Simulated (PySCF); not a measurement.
# ReO4−: NMR shieldings, spin-spin couplings, relativistic core levels, part 2 of 3

PySCF 2.14.0. Atoms count from 0. Earlier steps stand in the parts before.

### 6 NMR shieldings: PBE/pcJ-1 Re:dyall-v2z, non-relativistic

The job: settings as JSON, then the geometry in Å.

```
{"job": {"kind": "hnmr", "xc": "PBE", "basis": {"default": "pcJ-1", "Re": "dyall-v2z"}, "rel": "nr"}, "charge": -1, "multiplicity": 1}
O     -0.277241    -1.675729    -1.353901
Re     0.184074    -0.325749    -0.376180
O     -0.123405     1.141283    -1.237856
O     -0.734823    -0.334286     1.088916
O      1.869478    -0.432297    -0.002235
```

Level: PBE/pcJ-1 Re:dyall-v2z GIAO NMR shielding, non-relativistic, Gaussian nuclei, gas phase.

The log of the run:

```text
non-relativistic SCF
coarse grid: 29656 points
cycle   1  E = -16082.3549962529  dE = -2.319e+03  |g| = 3.280e+01  |ddm| = 7.103e+00
cycle   2  E = -16051.6108034053  dE =  3.074e+01  |g| = 2.462e+01  |ddm| = 1.373e+01
cycle   3  E = -15856.2472353502  dE =  1.954e+02  |g| = 4.005e+01  |ddm| = 6.474e+01
cycle   4  E = -16084.5176630872  dE = -2.283e+02  |g| = 6.629e+00  |ddm| = 6.314e+01
cycle   5  E = -16063.6493802248  dE =  2.087e+01  |g| = 1.129e+01  |ddm| = 1.386e+01
cycle   6  E = -16083.6301540497  dE = -1.998e+01  |g| = 4.613e+00  |ddm| = 1.302e+01
cycle   7  E = -16077.7199397087  dE =  5.910e+00  |g| = 6.391e+00  |ddm| = 7.133e+00
cycle   8  E = -16087.2086413472  dE = -9.489e+00  |g| = 2.685e+00  |ddm| = 6.658e+00
cycle   9  E = -16087.4398141269  dE = -2.312e-01  |g| = 2.579e+00  |ddm| = 2.426e+00
cycle  10  E = -16088.6690278520  dE = -1.229e+00  |g| = 4.422e-01  |ddm| = 1.223e+00
cycle  11  E = -16088.6729418213  dE = -3.914e-03  |g| = 4.340e-01  |ddm| = 4.296e-01
cycle  12  E = -16088.6771906603  dE = -4.249e-03  |g| = 4.085e-01  |ddm| = 2.833e-01
cycle  13  E = -16088.7033535620  dE = -2.616e-02  |g| = 1.693e-01  |ddm| = 2.255e-01
cycle  14  E = -16088.7074221267  dE = -4.069e-03  |g| = 8.547e-02  |ddm| = 6.774e-02
cycle  15  E = -16088.7085663826  dE = -1.144e-03  |g| = 3.534e-02  |ddm| = 4.724e-02
cycle  16  E = -16088.7087839948  dE = -2.176e-04  |g| = 8.609e-03  |ddm| = 1.995e-02
cycle  17  E = -16088.7087977295  dE = -1.373e-05  |g| = 2.185e-03  |ddm| = 3.966e-03
cycle  18  E = -16088.7087986285  dE = -8.990e-07  |g| = 3.246e-04  |ddm| = 1.214e-03
final grid: 60424 points
cycle  19  E = -16088.7086686213  dE = -1.925e-08  |g| = 4.009e-03  |ddm| = 1.315e-03
cycle  20  E = -16088.7086594442  dE =  9.177e-06  |g| = 7.146e-03  |ddm| = 4.243e-03
cycle  21  E = -16088.7086628691  dE = -3.425e-06  |g| = 5.703e-03  |ddm| = 6.361e-03
cycle  22  E = -16088.7086686109  dE = -5.742e-06  |g| = 1.604e-03  |ddm| = 3.063e-03
cycle  23  E = -16088.7086690130  dE = -4.021e-07  |g| = 1.564e-04  |ddm| = 6.807e-04
cycle  24  E = -16088.7086690150  dE = -1.994e-09  |g| = 1.571e-05  |ddm| = 5.406e-05
converged SCF energy = -16088.7086690150
check of the scalar solution
cycle   1  E = -16088.7086690149  dE = -1.609e+04  |FDS-SDF| = 1.571e-05
cycle   2  E = -16088.7086690143  dE =  6.330e-10  |FDS-SDF| = 6.420e-05
converged, E = -16088.7086690143

Field gradients (au) and densities at the nuclei (bohr^-3)
atom        Vxx        Vyy        Vzz        centre      nuclear mean
  0 O     -0.0994    -0.1013     0.2007        309.492        309.479
  1 Re    -0.0022    -0.0145     0.0168     297896.252     296159.135
  2 O     -0.1000    -0.1008     0.2008        309.493        309.480
  3 O     -0.1003    -0.1008     0.2010        309.492        309.479
  4 O     -0.0999    -0.1010     0.2009        309.492        309.479

Core orbital energies (eV)
atom   shell        mean    spread
  1 Re 1s       -65553.571   0.000
  1 Re 2s       -10805.855   0.000
  1 Re 3s        -2476.556   0.000
  1 Re 4s         -498.165   0.000
  1 Re 5s          -64.913   0.000
  1 Re 2p       -10364.652   0.000
  1 Re 3p        -2271.214   0.000
  1 Re 4p         -411.773   0.001
  1 Re 5p          -39.710   0.002
  1 Re 3d        -1888.149   0.000
  1 Re 4d         -254.005   0.006
  1 Re 4f          -47.015   0.012

Shielding tensors (ppm)
atom      isotropic    diamagn.    paramagn.     s11        s22        s33       span
  0 O      -361.20      410.60     -771.79    -364.96    -360.05    -358.59       6.37
  1 Re     -504.31     8888.45    -9392.76    -509.22    -503.44    -500.26       8.97
  2 O      -360.84      410.83     -771.68    -364.79    -359.20    -358.55       6.23
  3 O      -361.11      410.97     -772.07    -364.96    -359.47    -358.89       6.07
  4 O      -361.33      410.73     -772.07    -364.99    -359.95    -359.05       5.94
```

It took 19 s on 1 thread of Intel Xeon Platinum 8488C, shared host; peak memory 1.1 GiB.

### 7 Spin-spin couplings: PBE/pcJ-1 Re:dyall-v2z, non-relativistic

The job: settings as JSON, then the geometry in Å.

```
{"job": {"kind": "hj", "xc": "PBE", "basis": {"default": "pcJ-1", "Re": "dyall-v2z"}, "rel": "nr", "atoms": [1]}, "charge": -1, "multiplicity": 1}
O     -0.277241    -1.675729    -1.353901
Re     0.184074    -0.325749    -0.376180
O     -0.123405     1.141283    -1.237856
O     -0.734823    -0.334286     1.088916
O      1.869478    -0.432297    -0.002235
```

With the program's defaults for keys left out, this is: PBE/pcJ-1 Re:dyall-v2z indirect spin-spin coupling, non-relativistic, Gaussian nuclei, gas phase.

The log of the run:

```text
non-relativistic SCF
coarse grid: 29656 points
cycle   1  E = -16082.3549962529  dE = -2.319e+03  |g| = 3.280e+01  |ddm| = 7.103e+00
cycle   2  E = -16051.6108034053  dE =  3.074e+01  |g| = 2.462e+01  |ddm| = 1.373e+01
cycle   3  E = -15856.2472353502  dE =  1.954e+02  |g| = 4.005e+01  |ddm| = 6.474e+01
cycle   4  E = -16084.5176630872  dE = -2.283e+02  |g| = 6.629e+00  |ddm| = 6.314e+01
cycle   5  E = -16063.6493802248  dE =  2.087e+01  |g| = 1.129e+01  |ddm| = 1.386e+01
cycle   6  E = -16083.6301540497  dE = -1.998e+01  |g| = 4.613e+00  |ddm| = 1.302e+01
cycle   7  E = -16077.7199397087  dE =  5.910e+00  |g| = 6.391e+00  |ddm| = 7.133e+00
cycle   8  E = -16087.2086413472  dE = -9.489e+00  |g| = 2.685e+00  |ddm| = 6.658e+00
cycle   9  E = -16087.4398141269  dE = -2.312e-01  |g| = 2.579e+00  |ddm| = 2.426e+00
cycle  10  E = -16088.6690278520  dE = -1.229e+00  |g| = 4.422e-01  |ddm| = 1.223e+00
cycle  11  E = -16088.6729418213  dE = -3.914e-03  |g| = 4.340e-01  |ddm| = 4.296e-01
cycle  12  E = -16088.6771906603  dE = -4.249e-03  |g| = 4.085e-01  |ddm| = 2.833e-01
cycle  13  E = -16088.7033535620  dE = -2.616e-02  |g| = 1.693e-01  |ddm| = 2.255e-01
cycle  14  E = -16088.7074221267  dE = -4.069e-03  |g| = 8.547e-02  |ddm| = 6.774e-02
cycle  15  E = -16088.7085663826  dE = -1.144e-03  |g| = 3.534e-02  |ddm| = 4.724e-02
cycle  16  E = -16088.7087839948  dE = -2.176e-04  |g| = 8.609e-03  |ddm| = 1.995e-02
cycle  17  E = -16088.7087977295  dE = -1.373e-05  |g| = 2.185e-03  |ddm| = 3.966e-03
cycle  18  E = -16088.7087986285  dE = -8.990e-07  |g| = 3.246e-04  |ddm| = 1.214e-03
final grid: 60424 points
cycle  19  E = -16088.7086686213  dE = -1.925e-08  |g| = 4.009e-03  |ddm| = 1.315e-03
cycle  20  E = -16088.7086594442  dE =  9.177e-06  |g| = 7.146e-03  |ddm| = 4.243e-03
cycle  21  E = -16088.7086628691  dE = -3.425e-06  |g| = 5.703e-03  |ddm| = 6.361e-03
cycle  22  E = -16088.7086686109  dE = -5.742e-06  |g| = 1.604e-03  |ddm| = 3.063e-03
cycle  23  E = -16088.7086690130  dE = -4.021e-07  |g| = 1.564e-04  |ddm| = 6.807e-04
cycle  24  E = -16088.7086690150  dE = -1.994e-09  |g| = 1.571e-05  |ddm| = 5.406e-05
converged SCF energy = -16088.7086690150
two-component SCF
cycle   1  E = -16088.7086690150  dE = -1.609e+04  |FDS-SDF| = 1.571e-05
cycle   2  E = -16088.7086690143  dE =  6.330e-10  |FDS-SDF| = 6.420e-05
converged, E = -16088.7086690143

Indirect spin-spin couplings
  i        j     bonds      J/Hz   K/1e19 T2/J   anisotropy/Hz
  1 187Re   0  17O    1     -201.75      537.12      -673.8
  1 187Re   2  17O    1     -202.61      539.41      -673.5
  1 187Re   3  17O    1     -201.90      537.53      -673.9
  1 187Re   4  17O    1     -201.48      536.41      -673.7
```

It took 18 s on 1 thread of Intel Xeon Platinum 8488C, shared host; peak memory 0.97 GiB.

### 8 NMR shieldings: PBE/pcJ-1 Re:dyall-v2z, spin-free

The job: settings as JSON, then the geometry in Å.

```
{"job": {"kind": "hnmr", "xc": "PBE", "basis": {"default": "pcJ-1", "Re": "dyall-v2z"}, "rel": "sf"}, "charge": -1, "multiplicity": 1}
O     -0.277241    -1.675729    -1.353901
Re     0.184074    -0.325749    -0.376180
O     -0.123405     1.141283    -1.237856
O     -0.734823    -0.334286     1.088916
O      1.869478    -0.432297    -0.002235
```

Level: PBE/pcJ-1 Re:dyall-v2z GIAO NMR shielding, spin-free X2C, Gaussian nuclei, gas phase.

The log of the run:

```text
spin-free SCF
coarse grid: 29656 points
cycle   1  E = -16992.1158938462  dE =  1.970e+00  |g| = 4.630e+00  |ddm| = 2.589e+00
cycle   2  E = -16971.0021200565  dE =  2.111e+01  |g| = 1.425e+01  |ddm| = 1.191e+01
cycle   3  E = -16993.2502770452  dE = -2.225e+01  |g| = 3.475e+00  |ddm| = 9.554e+00
cycle   4  E = -16994.9716369910  dE = -1.721e+00  |g| = 7.681e-01  |ddm| = 1.701e+00
cycle   5  E = -16994.8823413531  dE =  8.930e-02  |g| = 9.092e-01  |ddm| = 6.460e-01
cycle   6  E = -16994.9690998581  dE = -8.676e-02  |g| = 5.223e-01  |ddm| = 5.065e-01
cycle   7  E = -16995.0167148594  dE = -4.762e-02  |g| = 1.506e-01  |ddm| = 3.181e-01
cycle   8  E = -16995.0205434868  dE = -3.829e-03  |g| = 2.953e-02  |ddm| = 9.024e-02
cycle   9  E = -16995.0203660261  dE =  1.775e-04  |g| = 4.194e-02  |ddm| = 3.298e-02
cycle  10  E = -16995.0207050064  dE = -3.390e-04  |g| = 3.691e-03  |ddm| = 2.257e-02
cycle  11  E = -16995.0207070120  dE = -2.006e-06  |g| = 5.893e-04  |ddm| = 1.881e-03
final grid: 60424 points
cycle  12  E = -16995.0209683521  dE = -1.167e-04  |g| = 7.387e-02  |ddm| = 1.854e-03
cycle  13  E = -16995.0209444791  dE =  2.387e-05  |g| = 1.150e-02  |ddm| = 7.024e-03
cycle  14  E = -16995.0204674018  dE =  4.771e-04  |g| = 5.150e-02  |ddm| = 3.155e-02
cycle  15  E = -16995.0209693060  dE = -5.019e-04  |g| = 1.180e-03  |ddm| = 2.581e-02
cycle  16  E = -16995.0209695360  dE = -2.299e-07  |g| = 1.869e-04  |ddm| = 5.332e-04
cycle  17  E = -16995.0209695376  dE = -1.688e-09  |g| = 2.907e-05  |ddm| = 4.876e-05
converged SCF energy = -16995.0209695376
check of the scalar solution
cycle   1  E = -16995.0209695377  dE = -1.700e+04  |FDS-SDF| = 2.907e-05
cycle   2  E = -16995.0209695352  dE =  2.510e-09  |FDS-SDF| = 1.169e-04
cycle   3  E = -16995.0209695378  dE = -2.565e-09  |FDS-SDF| = 1.602e-05
converged, E = -16995.0209695378

Field gradients (au) and densities at the nuclei (bohr^-3)
atom        Vxx        Vyy        Vzz        centre      nuclear mean
  0 O     -0.1001    -0.1016     0.2017        312.056        312.046
  1 Re    -0.0032    -0.0173     0.0204    1543331.598    1427319.436
  2 O     -0.1006    -0.1014     0.2020        312.056        312.046
  3 O     -0.1010    -0.1012     0.2022        312.056        312.046
  4 O     -0.1004    -0.1013     0.2017        312.056        312.046
without picture change
  1 Re                           0.0247                   3984233.849

Core orbital energies (eV)
atom   shell        mean    spread
  1 Re 1s       -71408.561   0.000
  1 Re 2s       -12376.708   0.000
  1 Re 3s        -2863.270   0.000
  1 Re 4s         -594.655   0.000
  1 Re 5s          -81.531   0.000
  1 Re 2p       -10840.451   0.000
  1 Re 3p        -2407.667   0.000
  1 Re 4p         -444.362   0.000
  1 Re 5p          -43.962   0.002
  1 Re 3d        -1872.595   0.001
  1 Re 4d         -251.081   0.006
  1 Re 4f          -38.739   0.020

Shielding tensors (ppm)
atom      isotropic    diamagn.    paramagn.     s11        s22        s33       span
  0 O      -268.32      409.08     -677.40    -296.93    -295.75    -212.28      84.64
  1 Re     -167.39     9065.52    -9232.91    -173.42    -166.44    -162.31      11.11
  2 O      -268.09      409.47     -677.56    -296.28    -295.75    -212.24      84.05
  3 O      -268.26      409.67     -677.93    -296.41    -296.05    -212.32      84.08
  4 O      -268.42      409.29     -677.71    -296.85    -296.10    -212.29      84.55
```

Wall time 22 s (1 thread of Intel Xeon Platinum 8488C, shared host); peak memory 1.1 GiB.

### 9 NMR shieldings: PBE/pcJ-1 Re:dyall-v2z, spin-free

The job: settings as JSON, then the geometry in Å.

```
{"job": {"kind": "hnmr", "xc": "PBE", "basis": {"default": "pcJ-1", "Re": "dyall-v2z"}, "rel": "sf", "two": true}, "charge": -1, "multiplicity": 1}
O     -0.277241    -1.675729    -1.353901
Re     0.184074    -0.325749    -0.376180
O     -0.123405     1.141283    -1.237856
O     -0.734823    -0.334286     1.088916
O      1.869478    -0.432297    -0.002235
```

Method: PBE/pcJ-1 Re:dyall-v2z GIAO NMR shielding, X2C without spin-orbit coupling but with the spin-dependent field terms, Gaussian nuclei, gas phase.

The log of the run:

```text
spin-free SCF
coarse grid: 29656 points
cycle   1  E = -16992.1158938462  dE =  1.970e+00  |g| = 4.630e+00  |ddm| = 2.589e+00
cycle   2  E = -16971.0021200565  dE =  2.111e+01  |g| = 1.425e+01  |ddm| = 1.191e+01
cycle   3  E = -16993.2502770452  dE = -2.225e+01  |g| = 3.475e+00  |ddm| = 9.554e+00
cycle   4  E = -16994.9716369910  dE = -1.721e+00  |g| = 7.681e-01  |ddm| = 1.701e+00
cycle   5  E = -16994.8823413531  dE =  8.930e-02  |g| = 9.092e-01  |ddm| = 6.460e-01
cycle   6  E = -16994.9690998581  dE = -8.676e-02  |g| = 5.223e-01  |ddm| = 5.065e-01
cycle   7  E = -16995.0167148594  dE = -4.762e-02  |g| = 1.506e-01  |ddm| = 3.181e-01
cycle   8  E = -16995.0205434868  dE = -3.829e-03  |g| = 2.953e-02  |ddm| = 9.024e-02
cycle   9  E = -16995.0203660261  dE =  1.775e-04  |g| = 4.194e-02  |ddm| = 3.298e-02
cycle  10  E = -16995.0207050064  dE = -3.390e-04  |g| = 3.691e-03  |ddm| = 2.257e-02
cycle  11  E = -16995.0207070120  dE = -2.006e-06  |g| = 5.893e-04  |ddm| = 1.881e-03
final grid: 60424 points
cycle  12  E = -16995.0209683521  dE = -1.167e-04  |g| = 7.387e-02  |ddm| = 1.854e-03
cycle  13  E = -16995.0209444791  dE =  2.387e-05  |g| = 1.150e-02  |ddm| = 7.024e-03
cycle  14  E = -16995.0204674018  dE =  4.771e-04  |g| = 5.150e-02  |ddm| = 3.155e-02
cycle  15  E = -16995.0209693060  dE = -5.019e-04  |g| = 1.180e-03  |ddm| = 2.581e-02
cycle  16  E = -16995.0209695360  dE = -2.299e-07  |g| = 1.869e-04  |ddm| = 5.332e-04
cycle  17  E = -16995.0209695376  dE = -1.688e-09  |g| = 2.907e-05  |ddm| = 4.876e-05
converged SCF energy = -16995.0209695376
two-component SCF
cycle   1  E = -16995.0209695362  dE = -1.700e+04  |FDS-SDF| = 2.907e-05
cycle   2  E = -16995.0209695337  dE =  2.521e-09  |FDS-SDF| = 1.169e-04
cycle   3  E = -16995.0209695363  dE = -2.590e-09  |FDS-SDF| = 1.602e-05
converged, E = -16995.0209695363

Field gradients (au) and densities at the nuclei (bohr^-3)
atom        Vxx        Vyy        Vzz        centre      nuclear mean
  0 O     -0.1001    -0.1016     0.2017        312.056        312.046
  1 Re    -0.0032    -0.0173     0.0204    1543331.598    1427319.436
  2 O     -0.1006    -0.1014     0.2020        312.056        312.046
  3 O     -0.1010    -0.1012     0.2022        312.056        312.046
  4 O     -0.1004    -0.1013     0.2017        312.056        312.046
without picture change
  1 Re                           0.0247                   3984233.849

Core orbital energies (eV)
atom   shell        mean    spread
  1 Re 1s       -71408.561   0.000
  1 Re 2s       -12376.708   0.000
  1 Re 3s        -2863.270   0.000
  1 Re 4s         -594.655   0.000
  1 Re 5s          -81.531   0.000
  1 Re 2p1/2    -10840.451   0.000
  1 Re 2p3/2    -10840.451   0.000
  1 Re 3p1/2     -2407.667   0.000
  1 Re 3p3/2     -2407.667   0.000
  1 Re 4p1/2      -444.363   0.000
  1 Re 4p3/2      -444.362   0.000
  1 Re 5p1/2       -43.963   0.000
  1 Re 5p3/2       -43.962   0.001
  1 Re 3d3/2     -1872.596   0.000
  1 Re 3d5/2     -1872.595   0.001
  1 Re 4d3/2      -251.085   0.000
  1 Re 4d5/2      -251.079   0.000
  1 Re 4f5/2       -38.744   0.016
  1 Re 4f7/2       -38.735   0.004

Shielding tensors (ppm)
atom      isotropic    diamagn.    paramagn.     s11        s22        s33       span
  0 O      -265.15      406.88     -672.03    -293.69    -292.51    -209.25      84.44
  1 Re     3762.85     7844.06    -4081.21    3756.82    3763.80    3767.91      11.09
  2 O      -264.92      407.26     -672.18    -293.05    -292.52    -209.20      83.85
  3 O      -265.09      407.47     -672.56    -293.17    -292.81    -209.29      83.89
  4 O      -265.24      407.09     -672.34    -293.61    -292.87    -209.26      84.35
```

Wall time 44 s (1 thread of Intel Xeon Platinum 8488C, shared host); peak memory 1.2 GiB.

### 10 Spin-spin couplings: PBE/pcJ-1 Re:dyall-v2z, spin-free

The job: settings as JSON, then the geometry in Å.

```
{"job": {"kind": "hj", "xc": "PBE", "basis": {"default": "pcJ-1", "Re": "dyall-v2z"}, "rel": "sf", "atoms": [1]}, "charge": -1, "multiplicity": 1}
O     -0.277241    -1.675729    -1.353901
Re     0.184074    -0.325749    -0.376180
O     -0.123405     1.141283    -1.237856
O     -0.734823    -0.334286     1.088916
O      1.869478    -0.432297    -0.002235
```

With the program's defaults for keys left out, this is: PBE/pcJ-1 Re:dyall-v2z indirect spin-spin coupling, X2C without spin-orbit coupling, Gaussian nuclei, gas phase.

The log of the run:

```text
spin-free SCF
coarse grid: 29656 points
cycle   1  E = -16992.1158938462  dE =  1.970e+00  |g| = 4.630e+00  |ddm| = 2.589e+00
cycle   2  E = -16971.0021200565  dE =  2.111e+01  |g| = 1.425e+01  |ddm| = 1.191e+01
cycle   3  E = -16993.2502770452  dE = -2.225e+01  |g| = 3.475e+00  |ddm| = 9.554e+00
cycle   4  E = -16994.9716369910  dE = -1.721e+00  |g| = 7.681e-01  |ddm| = 1.701e+00
cycle   5  E = -16994.8823413531  dE =  8.930e-02  |g| = 9.092e-01  |ddm| = 6.460e-01
cycle   6  E = -16994.9690998581  dE = -8.676e-02  |g| = 5.223e-01  |ddm| = 5.065e-01
cycle   7  E = -16995.0167148594  dE = -4.762e-02  |g| = 1.506e-01  |ddm| = 3.181e-01
cycle   8  E = -16995.0205434868  dE = -3.829e-03  |g| = 2.953e-02  |ddm| = 9.024e-02
cycle   9  E = -16995.0203660261  dE =  1.775e-04  |g| = 4.194e-02  |ddm| = 3.298e-02
cycle  10  E = -16995.0207050064  dE = -3.390e-04  |g| = 3.691e-03  |ddm| = 2.257e-02
cycle  11  E = -16995.0207070120  dE = -2.006e-06  |g| = 5.893e-04  |ddm| = 1.881e-03
final grid: 60424 points
cycle  12  E = -16995.0209683521  dE = -1.167e-04  |g| = 7.387e-02  |ddm| = 1.854e-03
cycle  13  E = -16995.0209444791  dE =  2.387e-05  |g| = 1.150e-02  |ddm| = 7.024e-03
cycle  14  E = -16995.0204674018  dE =  4.771e-04  |g| = 5.150e-02  |ddm| = 3.155e-02
cycle  15  E = -16995.0209693060  dE = -5.019e-04  |g| = 1.180e-03  |ddm| = 2.581e-02
cycle  16  E = -16995.0209695360  dE = -2.299e-07  |g| = 1.869e-04  |ddm| = 5.332e-04
cycle  17  E = -16995.0209695376  dE = -1.688e-09  |g| = 2.907e-05  |ddm| = 4.876e-05
converged SCF energy = -16995.0209695376
two-component SCF
cycle   1  E = -16995.0209695362  dE = -1.700e+04  |FDS-SDF| = 2.907e-05
cycle   2  E = -16995.0209695337  dE =  2.521e-09  |FDS-SDF| = 1.169e-04
cycle   3  E = -16995.0209695363  dE = -2.590e-09  |FDS-SDF| = 1.602e-05
converged, E = -16995.0209695363

Indirect spin-spin couplings
  i        j     bonds      J/Hz   K/1e19 T2/J   anisotropy/Hz
  1 187Re   0  17O    1     -146.85      390.97     -1011.4
  1 187Re   2  17O    1     -148.27      394.76     -1011.2
  1 187Re   3  17O    1     -147.10      391.63     -1011.6
  1 187Re   4  17O    1     -146.44      389.87     -1011.4
```

Wall time 34 s (1 thread of Intel Xeon Platinum 8488C, shared host); peak memory 1.1 GiB.

[end of part 2 of 3]
